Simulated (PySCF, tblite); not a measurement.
**C2H10AsOSi2 radical: geometry, infrared bands and EPR parameters**

Aim: predict the infrared bands and EPR parameters of C2H10AsOSi2 radical (`CO[Si@@H]([AsH2])C[SiH2]`).

Programs: tblite 0.8.0 and PySCF 2.14.0, with density-fitted response routines of our own. Each step states its level of theory. These are calculated values for one molecule in the gas phase, unless marked as measured. Atoms are numbered from 0 throughout.

## (1) The starting structure

16 atoms, charge 0, multiplicity 2; geometry from: force field or distance geometry start.

Bonds of the start (Å): C0–O1 1.39, O1–Si2 1.68, Si2–As3 2.32, Si2–C4 1.89, C4–Si5 1.86, C0–H6 1.11, C0–H7 1.09, C0–H8 1.12, Si2–H9 1.45, As3–H10 1.56, As3–H11 1.56, C4–H12 1.10, C4–H13 1.12, Si5–H14 1.46, Si5–H15 1.48.

## (2) Relaxing the molecule with GFN2-xTB

Job settings and geometry (Å):

```
{"job": {"kind": "relax", "xc": "GFN2-xTB", "basis": "xTB"}, "charge": 0, "multiplicity": 2}
C      2.196900     0.821300     0.395200
O      0.846200     0.545000     0.558200
Si     0.169700    -0.424300    -0.642600
As    -0.335800    -2.537200     0.168500
C     -1.495200     0.354700    -1.063000
Si    -2.261400     1.096900     0.466100
H      2.357700     1.846500     0.005200
H      2.700400     0.102100    -0.254600
H      2.662400     0.797300     1.412800
H      0.929900    -0.499300    -1.872000
H     -1.293800    -2.397100     1.393600
H      0.948200    -3.359800     0.500800
H     -1.415300     1.115600    -1.847000
H     -2.140300    -0.477500    -1.437400
H     -1.795100     0.459700     1.694100
H     -2.082000     2.565200     0.510600
```

Launch:

```
$ OMP_NUM_THREADS=1 python probes_run.py task.json out
```

One launch serves the whole session: the jobs run in the order shown.

The program printed:

```text
step      E/eV     max force
  0    -522.56884    2.132
  1    -522.76874    1.861
  2    -523.00180    1.218
  3    -523.16811    1.366
  4    -523.30469    0.953
  5    -523.37272    0.694
  6    -523.41775    0.416
  7    -523.43116    0.363
  8    -523.44574    0.296
  9    -523.45442    0.277
 10    -523.46469    0.303
 11    -523.47301    0.308
 12    -523.48149    0.297
 13    -523.48959    0.371
 14    -523.49802    0.342
 15    -523.50630    0.221
 16    -523.51328    0.189
 17    -523.51782    0.140
 18    -523.52084    0.144
 19    -523.52343    0.153
 20    -523.52577    0.131
 21    -523.52782    0.117
 22    -523.52961    0.107
 23    -523.53145    0.109
 24    -523.53349    0.104
 25    -523.53535    0.093
 26    -523.53671    0.074
 27    -523.53772    0.062
 28    -523.53873    0.079
 29    -523.53991    0.093
 30    -523.54107    0.093
 31    -523.54197    0.087
 32    -523.54271    0.064
 33    -523.54351    0.077
 34    -523.54439    0.090
 35    -523.54513    0.074
 36    -523.54563    0.057
 37    -523.54600    0.046
 38    -523.54637    0.049
 39    -523.54675    0.065
 40    -523.54714    0.063
 41    -523.54753    0.069
 42    -523.54799    0.058
 43    -523.54851    0.055
 44    -523.54911    0.065
 45    -523.54982    0.064
 46    -523.55068    0.080
 47    -523.55162    0.078
 48    -523.55243    0.055
 49    -523.55301    0.049
 50    -523.55345    0.054
 51    -523.55396    0.054
 52    -523.55463    0.076
 53    -523.55547    0.078
 54    -523.55639    0.079
 55    -523.55727    0.072
 56    -523.55813    0.078
 57    -523.55905    0.093
 58    -523.55918    0.106
 59    -523.56080    0.110
 60    -523.56155    0.077
 61    -523.56270    0.064
 62    -523.56304    0.061
 63    -523.56376    0.065
 64    -523.56437    0.074
 65    -523.56536    0.074
 66    -523.56609    0.066
 67    -523.56669    0.059
 68    -523.56710    0.053
 69    -523.56744    0.048
 70    -523.56774    0.051
 71    -523.56802    0.040
 72    -523.56827    0.049
 73    -523.56855    0.049
 74    -523.56890    0.056
 75    -523.56927    0.073
 76    -523.56947    0.067
 77    -523.56984    0.036
 78    -523.57005    0.036
 79    -523.57025    0.035
 80    -523.57050    0.047
 81    -523.57087    0.070
 82    -523.57125    0.058
 83    -523.57156    0.034
 84    -523.57174    0.040
 85    -523.57190    0.043
 86    -523.57213    0.054
 87    -523.57254    0.070
 88    -523.57326    0.091
 89    -523.57430    0.107
 90    -523.57562    0.124
 91    -523.57726    0.119
 92    -523.57928    0.118
 93    -523.58174    0.178
 94    -523.58175    0.244
 95    -523.58537    0.178
 96    -523.58612    0.137
 97    -523.58760    0.060
 98    -523.58877    0.069
 99    -523.58985    0.074
100    -523.59237    0.099
101    -523.59544    0.132
102    -523.60009    0.148
103    -523.60390    0.128
104    -523.60681    0.108
105    -523.60917    0.138
106    -523.61237    0.203
107    -523.61704    0.217
108    -523.62459    0.217
109    -523.63135    0.216
110    -523.63738    0.188
111    -523.64405    0.193
112    -523.64905    0.134
113    -523.65240    0.221
114    -523.65595    0.212
115    -523.65961    0.153
116    -523.66376    0.122
117    -523.66589    0.099
118    -523.66768    0.123
119    -523.66951    0.103
120    -523.67108    0.084
121    -523.67230    0.062
122    -523.67306    0.060
123    -523.67376    0.053
124    -523.67447    0.059
125    -523.67533    0.064
126    -523.67621    0.057
127    -523.67711    0.078
128    -523.67792    0.067
129    -523.67896    0.080
130    -523.68038    0.065
131    -523.68159    0.074
132    -523.68255    0.059
133    -523.68356    0.070
134    -523.68468    0.074
135    -523.68590    0.087
136    -523.68680    0.066
137    -523.68746    0.058
138    -523.68814    0.058
139    -523.68896    0.059
140    -523.68992    0.077
141    -523.69101    0.075
142    -523.69229    0.088
143    -523.69364    0.087
144    -523.69484    0.073
145    -523.69571    0.074
146    -523.69636    0.064
147    -523.69693    0.066
148    -523.69748    0.055
149    -523.69799    0.046
150    -523.69835    0.045
151    -523.69872    0.049
152    -523.69897    0.033
153    -523.69917    0.036
154    -523.69936    0.033
155    -523.69962    0.045
156    -523.69998    0.057
157    -523.70052    0.053
158    -523.70136    0.091
159    -523.70267    0.102
160    -523.70427    0.146
161    -523.70614    0.108
162    -523.70729    0.152
163    -523.70936    0.087
164    -523.71118    0.062
165    -523.71258    0.086
166    -523.71343    0.060
167    -523.71403    0.073
168    -523.71482    0.075
169    -523.71533    0.070
170    -523.71591    0.056
171    -523.71632    0.046
172    -523.71680    0.048
173    -523.71731    0.050
174    -523.71791    0.080
175    -523.71851    0.063
176    -523.71910    0.135
177    -523.72004    0.079
178    -523.72132    0.056
179    -523.72242    0.067
180    -523.72388    0.085
181    -523.72576    0.110
182    -523.72342    0.350
183    -523.72977    0.136
184    -523.73212    0.108
185    -523.73380    0.276
186    -523.73619    0.083
187    -523.73770    0.076
188    -523.73939    0.318
189    -523.74245    0.061
190    -523.74429    0.070
191    -523.73800    0.485
192    -523.74685    0.075
193    -523.74823    0.064
194    -523.74327    0.392
195    -523.75063    0.047
196    -523.75152    0.090
197    -523.75002    0.265
198    -523.75324    0.080
199    -523.75396    0.090
200    -523.75550    0.198
201    -523.75774    0.065
202    -523.75913    0.080
203    -523.76309    0.111
204    -523.76593    0.155
205    -523.77070    0.162
206    -523.76861    0.449
207    -523.77685    0.152
208    -523.77941    0.097
209    -523.78155    0.143
210    -523.78355    0.172
211    -523.78665    0.163
212    -523.78954    0.147
213    -523.79372    0.116
214    -523.79816    0.153
215    -523.80084    0.186
216    -523.80464    0.156
217    -523.80765    0.134
218    -523.81101    0.103
219    -523.81278    0.095
220    -523.81436    0.077
221    -523.81528    0.058
222    -523.81574    0.048
223    -523.81633    0.048
224    -523.81666    0.038
225    -523.81692    0.029
226    -523.81715    0.029
227    -523.81736    0.036
228    -523.81753    0.023
229    -523.81763    0.028
230    -523.81769    0.021
231    -523.81775    0.017
232    -523.81783    0.020
233    -523.81792    0.023
234    -523.81805    0.024
235    -523.81822    0.027
236    -523.81847    0.033
237    -523.81883    0.040
238    -523.81927    0.051
239    -523.81969    0.045
240    -523.81999    0.027
241    -523.82016    0.033
242    -523.81998    0.062
243    -523.82033    0.017
244    -523.82037    0.019
245    -523.82045    0.014
246    -523.82048    0.016
247    -523.82057    0.016
248    -523.82063    0.016
249    -523.82070    0.018
250    -523.82077    0.018
251    -523.82089    0.023
252    -523.82106    0.030
253    -523.82125    0.029
254    -523.82139    0.025
255    -523.82147    0.025
256    -523.82152    0.026
257    -523.82157    0.028
258    -523.82164    0.027
259    -523.82183    0.025
260    -523.82195    0.024
261    -523.82212    0.023
262    -523.82224    0.025
263    -523.82236    0.031
264    -523.82247    0.026
265    -523.82256    0.023
266    -523.82263    0.020
267    -523.82269    0.017
268    -523.82273    0.017
269    -523.82276    0.014
270    -523.82278    0.012
271    -523.82281    0.011
272    -523.82284    0.016
273    -523.82286    0.014
274    -523.82287    0.008
```

Along the way: (not every step is listed)

```tsv
step	energy from step 0 (eV)	largest force (eV/Å)
0	0.0000	2.1323
1	-0.1999	1.8608
2	-0.4330	1.2183
3	-0.5993	1.3659
4	-0.7359	0.9526
5	-0.8039	0.6940
6	-0.8489	0.4158
7	-0.8623	0.3626
8	-0.8769	0.2960
34	-0.9755	0.0904
60	-0.9927	0.0769
86	-1.0033	0.0542
112	-1.0802	0.1344
138	-1.1193	0.0581
164	-1.1423	0.0622
190	-1.1754	0.0702
216	-1.2358	0.1564
242	-1.2511	0.0617
268	-1.2539	0.0168
269	-1.2539	0.0142
270	-1.2539	0.0121
271	-1.2540	0.0114
272	-1.2540	0.0158
273	-1.2540	0.0137
274	-1.2540	0.0077
```

Close pairs (by a distance rule), those that changed most:

```tsv
bond	before (Å)	after (Å)	change (Å)
As3–H10	1.561	1.499	-0.062
As3–H11	1.561	1.506	-0.055
O1–Si2	1.685	1.634	-0.051
Si2–H9	1.447	1.481	+0.034
C4–Si5	1.864	1.897	+0.032
Si2–C4	1.886	1.916	+0.031
C0–H8	1.119	1.090	-0.029
C4–H13	1.118	1.090	-0.027
```

The end geometry stands in the next job.

## (3) Infrared spectrum with GFN2-xTB

Job settings and geometry (Å):

```
{"job": {"kind": "ir", "xc": "GFN2-xTB", "basis": "xTB"}, "charge": 0, "multiplicity": 2}
C      1.988938     1.240059     0.338660
O      1.270965     0.098539     0.688158
Si     0.329722    -0.778294    -0.319208
As    -0.567549    -2.253616     1.201275
C     -1.049220     0.298773    -1.100601
Si    -2.107803     1.112445     0.246452
H      1.310989     2.039891     0.031125
H      2.674349     1.029010    -0.484988
H      2.559837     1.566205     1.208265
H      1.165328    -1.270402    -1.438531
H      0.353643    -3.364605     0.795782
H     -1.554913    -2.747353     0.177469
H     -0.618778     1.057153    -1.754676
H     -1.674012    -0.333143    -1.731990
H     -2.685030     0.130179     1.176008
H     -1.404063     2.184103     0.955390
```

The program printed:

```text
mode    cm-1     km/mol
  1      48.2      0.12
  2      82.7      0.19
  3      92.4      1.23
  4     106.7      0.32
  5     110.3      0.30
  6     114.4      1.49
  7     145.4      1.47
  8     169.9      1.91
  9     242.5      5.47
 10     286.6     20.36
 11     407.9      6.96
 12     475.3     25.86
 13     550.1     28.70
 14     599.8     79.03
 15     627.7     20.33
 16     646.8     29.11
 17     657.5     84.98
 18     708.6     87.11
 19     715.3    313.27
 20     741.6    105.90
 21     780.3    226.73
 22     787.6    110.73
 23    1003.1      3.33
 24    1021.8    172.24
 25    1111.1     74.06
 26    1123.3    142.86
 27    1136.8      4.53
 28    1150.7     26.97
 29    1417.1      0.26
 30    1454.5      2.69
 31    1486.5      3.67
 32    1492.9      0.42
 33    1893.3    718.58
 34    1928.0    673.61
 35    2082.4    435.31
 36    2167.9    319.01
 37    2231.1    398.50
 38    2949.1     41.14
 39    2962.9     30.05
 40    2970.8     53.84
 41    2979.4     13.61
 42    2994.5     25.86
```

Which atoms move in the most intense modes:

```tsv
cm⁻¹	km/mol	atoms
715	313.3	C4 24 %, H9 18 %, H12 17 %, Si2 16 %
780	226.7	Si2 23 %, C4 13 %, O1 12 %, Si5 11 %
1022	172.2	H11 51 %, H10 48 %
1893	718.6	H11 98 %
1928	673.6	H10 97 %
2082	435.3	H9 96 %
2168	319.0	H14 96 %
2231	398.5	H15 95 %
```

## (4) EPR parameters: B3LYP/def2-TZVP-core+pcH-1

Settings changed since step 3:

```diff
@@ -1,2 +1,2 @@
-{"job": {"kind": "ir", "xc": "GFN2-xTB", "basis": "xTB"}, "charge": 0, "multiplicity": 2}
+{"job": {"kind": "epr", "basis": "pcH-1"}, "charge": 0, "multiplicity": 2}
 C      1.988938     1.240059     0.338660
```

Method: UKS B3LYP, def2-TZVP-core on As, pcH-1 on C H O Si, non-relativistic, mean-field spin-orbit, GIAO.

The program printed:

```text
UKS, coarse grid
  cycle   1  E = -2972.25382067  |g| = 1.45e+00
  cycle   2  E = -2972.02356615  |g| = 1.11e+00
  cycle   3  E = -2972.27557744  |g| = 6.21e-01
  cycle   4  E = -2972.40045712  |g| = 1.06e-01
  cycle   5  E = -2972.40220706  |g| = 3.93e-02
  cycle   6  E = -2972.40273271  |g| = 1.13e-02
  cycle   7  E = -2972.40280154  |g| = 2.06e-03
  cycle   8  E = -2972.40280410  |g| = 7.96e-04
UKS, final grid
  cycle   1  E = -2972.40280339  |g| = 7.36e-04
  cycle   2  E = -2972.40280320  |g| = 1.01e-03
  cycle   3  E = -2972.40280365  |g| = 1.14e-04
  cycle   4  E = -2972.40280365  |g| = 2.76e-05
E = -2972.40280365 Eh   <S^2> = 0.7515 (exact 0.7500)
g shifts (ppm)      1          2          3
  rmc          -130       -130       -130
  gc             13         60         81
  oz_so         180       1981       3283
  total          62       1912       3233
hyperfine (MHz)  atom isotope    a_iso     a_fc   dipolar eigenvalues
    0   13C       0.19       0.19     -0.25     -0.14      0.38
    1   17O      -1.32      -1.32     -0.44      0.08      0.36
    2  29Si     -48.10     -48.13     -9.08      4.19      4.90
    3  75As      28.49      28.54     -1.50     -0.73      2.23
    4   13C       7.37       7.32     -4.84     -4.71      9.55
    5  29Si    -435.93    -436.95   -170.61     85.25     85.36
    6    1H       0.03       0.03     -1.32     -1.11      2.44
    7    1H      -0.08      -0.09     -0.65     -0.47      1.12
    8    1H       0.02       0.01     -0.62     -0.54      1.16
    9    1H      18.76      18.76     -1.30     -0.52      1.82
   10    1H       4.79       4.79     -0.54     -0.36      0.90
   11    1H      -0.10      -0.10     -0.96     -0.89      1.86
   12    1H       2.84       2.83     -4.13     -2.04      6.17
   13    1H      14.32      14.31     -4.42     -2.54      6.95
   14    1H      32.10      32.08     -9.81      1.25      8.57
   15    1H      34.48      34.46     -9.91      1.42      8.48
```

Run time: 3.9 min. Hardware: 1 thread of Arm Neoverse V1, shared host; peak memory 1.4 GiB.

Principal g values 2.00238, 2.00423, 2.00555; g(iso) = 2.00406, against 2.00232 for a free electron.

Mean a(iso) over the nuclei that a row names, and the largest dipolar term of the row (other rows stand at the frozen geometry):

```tsv
nuclei	isotope	a(iso) (MHz)	a(iso) (G, at g = 2.0023)	largest dipolar term (MHz)
Si5	29Si	-435.9	-155.6	-170.6
Si2	29Si	-48.1	-17.2	-9.1
H14, H15	1H	33.3	11.9	-9.9
As3	75As	28.5	10.2	2.2
H9	1H	18.8	6.7	1.8
H13	1H	14.3	5.1	7.0
C4	13C	7.4	2.6	9.5
H12	1H	2.8	1.0	6.2
H10, H11	1H	2.3	0.8	1.9
O1	17O	-1.3	-0.5	-0.4
C0	13C	0.2	0.1	0.4
H6, H7, H8	1H	0.0	0.0	2.4
```

Mulliken spin populations:

C0 0.00; O1 0.00; Si2 0.02; As3 0.00; C4 -0.01; Si5 0.97; H6 0.00; H7 0.00; H8 0.00; H9 0.01; H10 0.00; H11 0.00; H12 0.00; H13 0.00; H14 0.00; H15 0.00

In first order the couplings over 0.8 MHz of 1H, 75As give 288 distinct lines over 68.8 G, if the averaged nuclei exchange fast; the same motion can average rows kept apart here too.

The fields below are evaluated on a grid from the run's orbitals.

ELF in a plane through or near 4 of the atoms.

Ten even steps from '0' (0.00) to '9' (1.00):
```
0000000000000000000000000000
0000000000000146764100000000
0000000000001589998620000000
0000000000113689999840000000
0000000001356777899730000000
0000000000578717327520000000
0000000000136417315520000000
0000017982001343333200000000
0000028999100023210000000000
0000015997112222110035531000
0000013414567512553489985000
0000025515747513984599997100
0000013543788527862289984000
0000001100464114445542210000
0000000000010000389993000000
0000000000000000699997100000
0000000000000000489995000000
0000000000000000025530000000
0000000000000000000000000000
0000000000000000000000000000
```
The map spans 11.3 Å across and 10.6 Å up, centred on the molecule. Atoms in the plane (x, y in Å): C0 (-2.3, -0.5), Si5 (0.7, 2.2), H6 (-2.4, 0.5), H11 (3.0, -0.9).

log10 of the density (e/Å³) in the same plane.

Ten even steps from ' ' (-4.0) to '@' (1.2):
```
                          ..........................    
                    ....::::--------::::..........      
                  ..::::--============--::....          
                ..::----==++++++++++++==--::..          
              ..::--====++**********++==--::..          
            ....::--==++****##@@%%##**++==--::..        
          ..::------==++****##@@%%##**++==--::..        
      ..::--==++++======++**********++++==--::..        
      ..::==++**##**++====++****++++====----::::..      
    ..::--==**##%%##************++++++++++====--::..    
    ..----++**##%%########******************++==--::..  
    ..--==++**##%%##%%%%%%##################**++==::..  
    ..::--==********##%%####****############**==--::..  
      ::::--====++++++****++++++****##****++++----::    
        ..::::--------==========++**####**++==--::..    
            ............::::----==++****++==--::..      
                        ....::--====++++==--::....      
                            ....::::------::..          
                                  ........              
                                                        
```
The map spans 11.3 Å across and 10.6 Å up, centred on the molecule. Atoms in the plane (x, y in Å): C0 (-2.3, -0.5), Si5 (0.7, 2.2), H6 (-2.4, 0.5), H11 (3.0, -0.9).

On the surface of density 0.002 e/bohr³ the electrostatic potential runs from -1.10 V near O1 to 1.02 V near H12.

The spin density lies nearest to Si5 66 %; H14, H15 about 10 % each.

## (5) What came out

```
                                                                  quantity                    value
                                 strongest single infrared mode (GFN2-xTB)    1893 cm⁻¹, 719 km/mol
                                              zero-point energy (GFN2-xTB)            66.7 kcal/mol
                                                            g(iso) (B3LYP)                  2.00406
                                                                      ⟨S²⟩       0.752 (exact 0.75)
                                        largest a(iso) (averaged by class)  29Si on Si5, -435.9 MHz
potential on the surface of density 0.002 e/bohr³, 1st and 99th percentile       -1.10 V and 1.02 V
```

Relaxing lowered the energy by 1.254 eV in 274 steps; the close pair that moved most is As3–H10, from 1.561 to 1.499 Å. All 42 modes are real, so the xTB geometry is a minimum. The strongest single mode, at 1893 cm⁻¹, moves mainly H11. Unscaled tight-binding wavenumbers are off by several per cent, some by more. Its intensities can rank the bands wrongly. Most of the unpaired spin sits on Si5 (0.97 e). The isotropic g lies 1.7 ppt above the free-electron value. The hyperfine terms hold no scalar relativity, which the heavier nuclei need.
